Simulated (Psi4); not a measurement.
# UHF/STO-3G run of SiCl2OF (SMILES [O][Si](F)(Cl)Cl)

What is the vertical ionisation energy of SiCl2OF at UHF/STO-3G? 

The results are computed with Psi4 1.11.

5 further runs of the same task are left out: 3 that didn't finish, 2 set aside as unsound or not needed.

### 1 The molecule

SiCl2OF: 5 atoms, total charge 0, spin state doublet. As SMILES, `[O][Si](F)(Cl)Cl`. The shape is that of a PBE0-D4/def2-TZVP optimisation.

Bond lengths: O1–Si2 1.643 Å, Si2–F3 1.574 Å, Si2–Cl4 2.012 Å, Si2–Cl5 2.011 Å. Angles: O1–Si2–F3 113.3°, O1–Si2–Cl4 105.6°, O1–Si2–Cl5 107.2°, F3–Si2–Cl4 108.3°, F3–Si2–Cl5 107.9°, Cl4–Si2–Cl5 114.8°.

### 2 Energy and forces at UHF/STO-3G

File cl2fosi.inp:

```
memory 2.2 GB

molecule mol {
  0 2
  O      1.205200    -1.120900     0.351000
  Si     0.002000    -0.037300     0.071900
  F     -0.944500     0.175500     1.311100
  Cl    -1.088600    -0.815800    -1.428500
  Cl     0.875700     1.725000    -0.347000
  units angstrom
  symmetry c1
  no_reorient
  no_com
}

set {
  basis         STO-3G
  reference     uhf
  puream        true
  e_convergence 1e-09
  d_convergence 1e-08
  scf_type      pk
  maxiter       100
}

e, wfn = gradient("scf", return_wfn=True)
oeprop(wfn, "MAYER_INDICES", "LOWDIN_CHARGES", "WIBERG_LOWDIN_INDICES")
print_variables()
```

Run with:

```
$ psi4 -n 1 cl2fosi.inp cl2fosi.out
```

cl2fosi.out:

```text
[...]
  Running in c1 symmetry.
[...]
  Nuclear repulsion =  367.622626733640175
[...]
  Multiplicity = 2
[...]
  Nalpha       = 33
  Nbeta        = 32
[...]
    Number of basis functions: 37
[...]
   @UHF iter   1: -1366.60702659054414   -1.78042e+00   1.07626e-02 DIIS/ADIIS
[...]
   @UHF iter  22: -1366.76326898250363   -1.13687e-12   4.35481e-09 DIIS
[...]
   @S^2 Observed:                7.542479720E-01
[...]
    Orbital Energies [Eh]
    ---------------------
    Alpha Occupied:
       1A   -103.697979     2A   -103.696970     3A    -68.218711
       4A    -25.936164     5A    -20.308264     6A    -10.388786
       7A    -10.387859     8A     -7.833049     9A     -7.831987
      10A     -7.826768    11A     -7.826652    12A     -7.825889
      13A     -7.825741    14A     -6.188126    15A     -4.214846
      16A     -4.213900    17A     -4.213226    18A     -1.534940
      19A     -1.348041    20A     -1.078550    21A     -1.047618
      22A     -0.682323    23A     -0.615422    24A     -0.579849
      25A     -0.574741    26A     -0.545187    27A     -0.485224
      28A     -0.468197    29A     -0.462582    30A     -0.437480
      31A     -0.435330    32A     -0.430080    33A     -0.425827
[...]
  @UHF Final Energy: -1366.76326898250363
   => Energetics <=
    Nuclear Repulsion Energy =            367.6226267336401747
    One-Electron Energy =               -2630.4830218847209835
    Two-Electron Energy =                 896.0971261685772333
    Total Energy =                      -1366.7632689825036323
  UHF NO Occupations:
  HONO-2 :   31  A 1.9997911
  HONO-1 :   32  A 1.9982413
[...]
 Multipole Moments:
 ------------------------------------------------------------------------------------
     Multipole            Electronic (a.u.)      Nuclear  (a.u.)        Total (a.u.)
 ------------------------------------------------------------------------------------
 L = 1.  Multiply by 2.5417464519 to convert [e a0] to [Debye]
 Dipole X            :          4.6258462           -4.6302070           -0.0043607
 Dipole Y            :        -14.4754337           14.2608182           -0.2146155
 Dipole Z            :         28.0700491          -27.5314199            0.5386292
 Magnitude           :                                                    0.5798277
[...]
  -Total Gradient:
     Atom            X                  Y                   Z
    ------   -----------------  -----------------  -----------------
       1       -0.032945345030     0.030629419691    -0.011010314096
       2        0.018197314501    -0.008317748307    -0.013592840750
       3        0.008126756665    -0.001179993183    -0.012342696943
       4        0.019406497952     0.010038139129     0.027287335449
       5       -0.012785224107    -0.031169817350     0.009658516350
[...]
```

Run time: 2.7 s. Hardware: 1 thread of AMD EPYC 7R43 (Zen 3), shared host; peak memory 0.18 GiB.

### 3 The singlet cation, same level

File input.in:

```
memory 2200 MB

molecule {
  1 1
  O      2.27749793    -2.11819401     0.66329387
  Si     0.00377945    -0.07048678     0.13587131
  F     -1.78484632     0.33164693     2.47761992
  Cl    -2.05715586    -1.54163857    -2.69947377
  Cl     1.65483317     3.25977756    -0.65573497
  units bohr
  symmetry c1
  no_reorient
  no_com
}

set {
  basis         STO-3G
  puream        true
  e_convergence 1e-09
  d_convergence 1e-08
  scf_type      pk
}

e, wfn = gradient("scf", return_wfn=True)
```

Run with:

```
$ psi4 -n 1 input.in input.out
```

input.out:

```text
[...]
  Running in c1 symmetry.
[...]
  Nuclear repulsion =  367.622627064052267
[...]
  Multiplicity = 1
[...]
  Nalpha       = 32
  Nbeta        = 32
[...]
    Number of basis functions: 37
[...]
   @RHF iter   1: -1366.08511383688551   -1.25851e+00   1.22676e-02 DIIS/ADIIS
[...]
   @RHF iter  21: -1366.30871222455039    0.00000e+00   3.36598e-09 DIIS
[...]
    Orbital Energies [Eh]
    ---------------------
    Doubly Occupied:
       1A   -103.986198     2A   -103.979120     3A    -68.505272
       4A    -26.202280     5A    -20.955746     6A    -10.665990
       7A    -10.659343     8A     -8.110356     9A     -8.103722
      10A     -8.103500    11A     -8.103192    12A     -8.096894
      13A     -8.096601    14A     -6.474721    15A     -4.501147
      16A     -4.500759    17A     -4.499113    18A     -1.773826
      19A     -1.730164    20A     -1.319063    21A     -1.283011
      22A     -1.038632    23A     -0.973780    24A     -0.867139
      25A     -0.811708    26A     -0.778265    27A     -0.743178
      28A     -0.701001    29A     -0.676590    30A     -0.666822
      31A     -0.663734    32A     -0.654219
[...]
  @RHF Final Energy: -1366.30871222455039
   => Energetics <=
    Nuclear Repulsion Energy =            367.6226270640522671
    One-Electron Energy =               -2611.4125113241580038
    Two-Electron Energy =                 877.4811720355552325
    Total Energy =                      -1366.3087122245506180
[...]
 Multipole Moments:
 ------------------------------------------------------------------------------------
     Multipole            Electronic (a.u.)      Nuclear  (a.u.)        Total (a.u.)
 ------------------------------------------------------------------------------------
 L = 1.  Multiply by 2.5417464519 to convert [e a0] to [Debye]
 Dipole X            :          5.7295314           -4.6302069            1.0993245
 Dipole Y            :        -15.3692094           14.2608182           -1.1083912
 Dipole Z            :         27.9677233          -27.5314200            0.4363033
 Magnitude           :                                                    1.6209275
[...]
  -Total Gradient:
     Atom            X                  Y                   Z
    ------   -----------------  -----------------  -----------------
       1       -0.092422320307     0.084055332825    -0.019061432910
       2        0.114852849805    -0.098124862290     0.005537977612
       3       -0.003012398682     0.010130329867    -0.016383395987
       4        0.004995359228     0.021582102113     0.023162485156
       5       -0.024413490050    -0.017642902526     0.006744366148
[...]
```

Run time: 2.7 s. Hardware: 1 thread of AMD EPYC 7R43 (Zen 3), shared host; peak memory 0.17 GiB.

### 4 Results

At UHF/STO-3G:

```
                                           quantity           value
                      doublet SiCl2OF: total energy  -1366.76327 Eh
                     doublet SiCl2OF: dipole moment          1.47 D
doublet SiCl2OF: HOMO energy (highest over α and β)       -11.05 eV
 doublet SiCl2OF: LUMO energy (lowest over α and β)         6.08 eV
                              doublet SiCl2OF: ⟨S²⟩           0.754
          doublet SiCl2OF: largest force on an atom      2.381 eV/Å
                       singlet cation: total energy  -1366.30871 Eh
                        singlet cation: HOMO energy       -17.80 eV
                        singlet cation: LUMO energy        -9.63 eV
                      singlet cation: HOMO–LUMO gap         8.17 eV
           singlet cation: largest force on an atom      7.773 eV/Å
 vertical ionisation energy (to the singlet cation)       12.369 eV
```

What this shows: Removing an electron at fixed nuclei costs 12.37 eV (1193 kJ/mol). The largest force (doublet SiCl2OF) is 2.38 eV/Å: the shape isn't a stationary point for this species at this level. Only the singlet of the ionised species was computed; a triplet could lie lower. In a minimal basis such a difference can be off by several eV, whatever the method.
